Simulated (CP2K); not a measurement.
**BLYP-D3(BJ)/DZVP-MOLOPT-SR-GTH (core potential) run of GeNH4Cl (SMILES [NH2][GeH2][Cl])**

What is the vertical ionisation energy of GeNH4Cl at BLYP-D3(BJ)/DZVP-MOLOPT-SR-GTH (core potential)? 

Program for the calculation: CP2K 2026.2.

1 further run of the same task is left out (set aside as unsound or not needed).

### 1 Starting point

The species is GeNH4Cl (7 atoms), meant as a singlet with charge 0. As SMILES, `[NH2][GeH2][Cl]`. The coordinates come from a PBE0-D4/def2-TZVP relaxation. This is one conformer, not always the lowest.

Bond lengths: N1–Ge2 1.818 Å, Ge2–Cl3 2.176 Å, N1–H4 1.010 Å, N1–H5 1.010 Å, Ge2–H6 1.530 Å, Ge2–H7 1.530 Å. Angles: N1–Ge2–Cl3 112.8°, N1–Ge2–H6 108.7°, N1–Ge2–H7 108.7°, Cl3–Ge2–H6 105.8°, Cl3–Ge2–H7 105.8°, Ge2–N1–H4 115.0°, Ge2–N1–H5 115.0°, H6–Ge2–H7 115.1°, H4–N1–H5 109.1°.

### 2 The energy at BLYP-D3(BJ)/DZVP-MOLOPT-SR-GTH (core potential)

molecule.inp reads:

```
&GLOBAL
   PROJECT_NAME molecule
   RUN_TYPE ENERGY
   PRINT_LEVEL MEDIUM
&END GLOBAL
&FORCE_EVAL
   METHOD QS
   &DFT
      BASIS_SET_FILE_NAME BASIS_MOLOPT
      POTENTIAL_FILE_NAME GTH_POTENTIALS
      &QS
         METHOD GPW
         EPS_DEFAULT 1.0E-10
      &END QS
      &MGRID
         CUTOFF 400
         REL_CUTOFF 50
         NGRIDS 4
      &END MGRID
      &POISSON
         PERIODIC NONE
         POISSON_SOLVER MULTIPOLE
      &END POISSON
      &SCF
         SCF_GUESS ATOMIC
         EPS_SCF 1.0E-06
         MAX_SCF 50
         &OT
            MINIMIZER DIIS
            PRECONDITIONER FULL_ALL
         &END OT
         &OUTER_SCF
            EPS_SCF 1.0E-06
            MAX_SCF 5
         &END OUTER_SCF
      &END SCF
      &XC
         &XC_FUNCTIONAL BLYP
         &END XC_FUNCTIONAL
         &VDW_POTENTIAL
            POTENTIAL_TYPE PAIR_POTENTIAL
            &PAIR_POTENTIAL
               TYPE DFTD3(BJ)
               PARAMETER_FILE_NAME dftd3.dat
               REFERENCE_FUNCTIONAL BLYP
               R_CUTOFF 15
            &END PAIR_POTENTIAL
         &END VDW_POTENTIAL
      &END XC
      &PRINT
         &MOMENTS
            PERIODIC F
            REFERENCE COM
            MAX_MOMENT 1
         &END MOMENTS
         &MO_CUBES
            NLUMO 5
            NHOMO -1
            WRITE_CUBE F
         &END MO_CUBES
         &HIRSHFELD OFF
         &END HIRSHFELD
      &END PRINT
   &END DFT
   &SUBSYS
      &CELL
         ABC 10.6 9.9 10.2
         PERIODIC NONE
      &END CELL
      &COORD
         N      4.417450     6.060350     4.367550
         Ge     5.790250     5.548150     5.443450
         Cl     5.604850     3.490250     6.124750
         H      3.509450     6.071650     4.810650
         H      4.351450     5.559550     3.492550
         H      5.769650     6.409750     6.707450
         H      7.090550     5.606150     4.639650
      &END COORD
      &KIND N
         BASIS_SET DZVP-MOLOPT-SR-GTH-q5
         POTENTIAL GTH-BLYP-q5
      &END KIND
      &KIND Ge
         BASIS_SET DZVP-MOLOPT-SR-GTH-q4
         POTENTIAL GTH-BLYP-q4
      &END KIND
      &KIND Cl
         BASIS_SET DZVP-MOLOPT-SR-GTH-q7
         POTENTIAL GTH-BLYP-q7
      &END KIND
      &KIND H
         BASIS_SET DZVP-MOLOPT-SR-GTH-q1
         POTENTIAL GTH-BLYP-q1
      &END KIND
   &END SUBSYS
&END FORCE_EVAL
```

Started as:

```console
OMP_NUM_THREADS=1 cp2k.psmp -i molecule.inp > molecule.out 2>&1
```

Log:

```text
CP2K| version string:                                       CP2K version 2026.2
[...]
 GLOBAL| Method name                                                        CP2K
[...]
 GLOBAL| Run type                                                         ENERGY
[...]
 DFT| Spin restricted Kohn-Sham (RKS) calculation                            RKS
 DFT| Multiplicity                                                             1
[...]
 DFT| Charge                                                                   0
[...]
 FUNCTIONAL| BECKE88:
 FUNCTIONAL| LYP:
[...]
 QS| Method:                                                                 GPW
[...]
 QS| Density cutoff [a.u.]:                                                200.0
[...]
 QS| Relative density cutoff [a.u.]:                                        25.0
[...]
                             - Atoms:                                          7
[...]
                             - Spherical basis functions:                     59
[...]
 Number of electrons:                                                         20
[...]
     1 OT DIIS     0.15E+00    2.2     0.14457898       -29.7362509758 -2.97E+01
[...]
    32 OT DIIS     0.15E+00    2.4     0.00000078       -31.1672118088 -5.72E-11
  *** SCF run converged in    32 steps ***
[...]
  Overlap energy of the core charge distribution:               0.00000172474464
  Self energy of the core charge distribution:                -72.64543222011314
  Core Hamiltonian energy:                                     19.21021130342867
  Hartree energy:                                              30.27006741084216
  Exchange-correlation energy:                                 -7.99131811945240
  Dispersion energy:                                           -0.01074190820237
  Total energy:                                               -31.16721180875243
[...]
                     Mulliken Population Analysis
 #  Atom  Element  Kind  Atomic population                           Net charge
       1     N        1          5.430848                             -0.430848
       2     Ge       2          3.547285                              0.452715
       3     Cl       3          7.351427                             -0.351427
       4     H        4          0.891635                              0.108365
       5     H        4          0.891543                              0.108457
       6     H        4          0.943629                              0.056371
       7     H        4          0.943635                              0.056365
 # Total charge                             20.000000                  0.000000
[...]
  Dipole moment [Debye]
    X= -0.3546368E+00 Y=  0.1404965E+01 Z= -0.7814076E+00  Total=      1.6462961
[...]
 HOMO - LUMO gap [eV] :    5.935584
 ENERGY| Total FORCE_EVAL ( QS ) energy [hartree]            -31.167211808752430
[...]
```

Run time: 81 s. Hardware: 1 thread of Intel Xeon at 2.70GHz, shared host; peak memory 0.86 GiB.

### 3 The doublet cation

qs.inp reads:

```
&GLOBAL
   PROJECT qs
   RUN_TYPE ENERGY
   PRINT_LEVEL MEDIUM
&END GLOBAL

&FORCE_EVAL
   METHOD Quickstep
   &DFT
      BASIS_SET_FILE_NAME BASIS_MOLOPT
      POTENTIAL_FILE_NAME GTH_POTENTIALS
      CHARGE 1
      MULTIPLICITY 2
      UNRESTRICTED_KOHN_SHAM T
      &QS
         METHOD GPW
         EPS_DEFAULT 1.0E-10
      &END QS
      &MGRID
         CUTOFF 400
         REL_CUTOFF 50
         NGRIDS 4
      &END MGRID
      &POISSON
         PERIODIC NONE
         POISSON_SOLVER MULTIPOLE
      &END POISSON
      &SCF
         SCF_GUESS ATOMIC
         EPS_SCF 1.0E-05
         MAX_SCF 40
         &OT
            MINIMIZER DIIS
            PRECONDITIONER FULL_ALL
         &END OT
         &OUTER_SCF
            EPS_SCF 1.0E-05
            MAX_SCF 2
         &END OUTER_SCF
      &END SCF
      # exchange and correlation
      &XC
         &XC_FUNCTIONAL BLYP
         &END XC_FUNCTIONAL
         &VDW_POTENTIAL
            POTENTIAL_TYPE PAIR_POTENTIAL
            &PAIR_POTENTIAL
               TYPE DFTD3(BJ)
               PARAMETER_FILE_NAME dftd3.dat
               REFERENCE_FUNCTIONAL BLYP
               R_CUTOFF 15
            &END PAIR_POTENTIAL
         &END VDW_POTENTIAL
      &END XC
      &PRINT
         &MOMENTS
            PERIODIC F
            REFERENCE COM
            MAX_MOMENT 1
         &END MOMENTS
         &MO_CUBES
            NLUMO 2
            NHOMO -1
            WRITE_CUBE F
         &END MO_CUBES
         &HIRSHFELD OFF
         &END HIRSHFELD
      &END PRINT
   &END DFT
   &SUBSYS
      # box in angstrom
      &CELL
         ABC 10.6 9.9 10.2
         PERIODIC NONE
      &END CELL
      &COORD
         SCALED T
         N    0.41674057   0.61215657   0.42819118
         Ge   0.54625000   0.56041919   0.53367157
         Cl   0.52875943   0.35255051   0.60046569
         H    0.33108019   0.61329798   0.47163235
         H    0.41051415   0.56157071   0.34240686
         H    0.54430660   0.64744949   0.65759314
         H    0.66891981   0.56627778   0.45486765
      &END COORD
      &KIND N
         BASIS_SET DZVP-MOLOPT-SR-GTH-q5
         POTENTIAL GTH-BLYP-q5
      &END KIND
      &KIND Ge
         BASIS_SET DZVP-MOLOPT-SR-GTH-q4
         POTENTIAL GTH-BLYP-q4
      &END KIND
      &KIND Cl
         BASIS_SET DZVP-MOLOPT-SR-GTH-q7
         POTENTIAL GTH-BLYP-q7
      &END KIND
      &KIND H
         BASIS_SET DZVP-MOLOPT-SR-GTH-q1
         POTENTIAL GTH-BLYP-q1
      &END KIND
   &END SUBSYS
&END FORCE_EVAL
```

Started as:

```console
OMP_NUM_THREADS=1 cp2k.psmp qs.inp > qs.out
```

Log, shortened:

```text
CP2K| version string:                                       CP2K version 2026.2
[...]
 GLOBAL| Method name                                                        CP2K
[...]
 GLOBAL| Run type                                                         ENERGY
[...]
 DFT| Spin unrestricted (spin-polarized) Kohn-Sham calculation               UKS
 DFT| Multiplicity                                                             2
[...]
 DFT| Charge                                                                   1
[...]
 FUNCTIONAL| BECKE88:
 FUNCTIONAL| LYP:
[...]
 QS| Method:                                                                 GPW
[...]
 QS| Density cutoff [a.u.]:                                                200.0
[...]
 QS| Relative density cutoff [a.u.]:                                        25.0
[...]
                             - Atoms:                                          7
[...]
                             - Spherical basis functions:                     59
[...]
 Number of electrons:                                                         10
[...]
     1 OT DIIS     0.15E+00    3.5     0.09445489       -29.3310904296 -2.93E+01
[...]
    13 OT DIIS     0.15E+00    3.5     0.00000301       -30.8159787556 -4.18E-08
  *** SCF run converged in    13 steps ***
[...]
  Overlap energy of the core charge distribution:               0.00000172474481
  Self energy of the core charge distribution:                -72.64543222011314
  Core Hamiltonian energy:                                     18.89740679394536
  Hartree energy:                                              30.61320730771374
  Exchange-correlation energy:                                 -7.67042045364815
  Dispersion energy:                                           -0.01074190828586
  Total energy:                                               -30.81597875564322
[...]
                     Mulliken Population Analysis
 #  Atom  Element  Kind  Atomic population (alpha,beta) Net charge  Spin moment
       1     N        1         2.889814     2.205590    -0.095404     0.684225
       2     Ge       2         1.680674     1.735577     0.583749    -0.054903
       3     Cl       3         3.697860     3.299001     0.003140     0.398859
[...]
  Dipole moment [Debye]
    X= -0.2505241E+01 Y=  0.1880481E+01 Z= -0.2334823E+01  Total=      3.9068962
[...]
 HOMO - LUMO gap [eV] :    0.086720
 ENERGY| Total FORCE_EVAL ( QS ) energy [hartree]            -30.815978755643219
[...]
```

Wall time 3.9 min (1 thread of Intel Xeon at 2.70GHz, shared host); peak memory 1.1 GiB.

### 4 Outcome

Level: BLYP-D3(BJ)/DZVP-MOLOPT-SR-GTH (core potential).

| quantity | value |
| --- | --- |
| singlet GeNH4Cl: total energy | -31.16721 Eh |
| singlet GeNH4Cl: dipole moment | 1.65 D |
| singlet GeNH4Cl: HOMO energy | -6.19 eV |
| singlet GeNH4Cl: LUMO energy | -0.26 eV |
| singlet GeNH4Cl: HOMO–LUMO gap | 5.94 eV |
| singlet GeNH4Cl: dispersion energy | -28.20 kJ/mol |
| doublet cation: total energy | -30.81598 Eh |
| doublet cation: HOMO energy (highest over α and β) | -12.92 eV |
| doublet cation: LUMO energy (lowest over α and β) | -12.84 eV |
| doublet cation: dispersion energy | -28.20 kJ/mol |
| doublet cation: ⟨S²⟩ | 0.757 |
| vertical ionisation energy (to the doublet cation) | 9.558 eV |

What this shows: The vertical ionisation energy comes to 9.56 eV (220 kcal/mol). −ε(HOMO) before ionisation, 6.19 eV, is 3.36 eV below this ionisation energy.
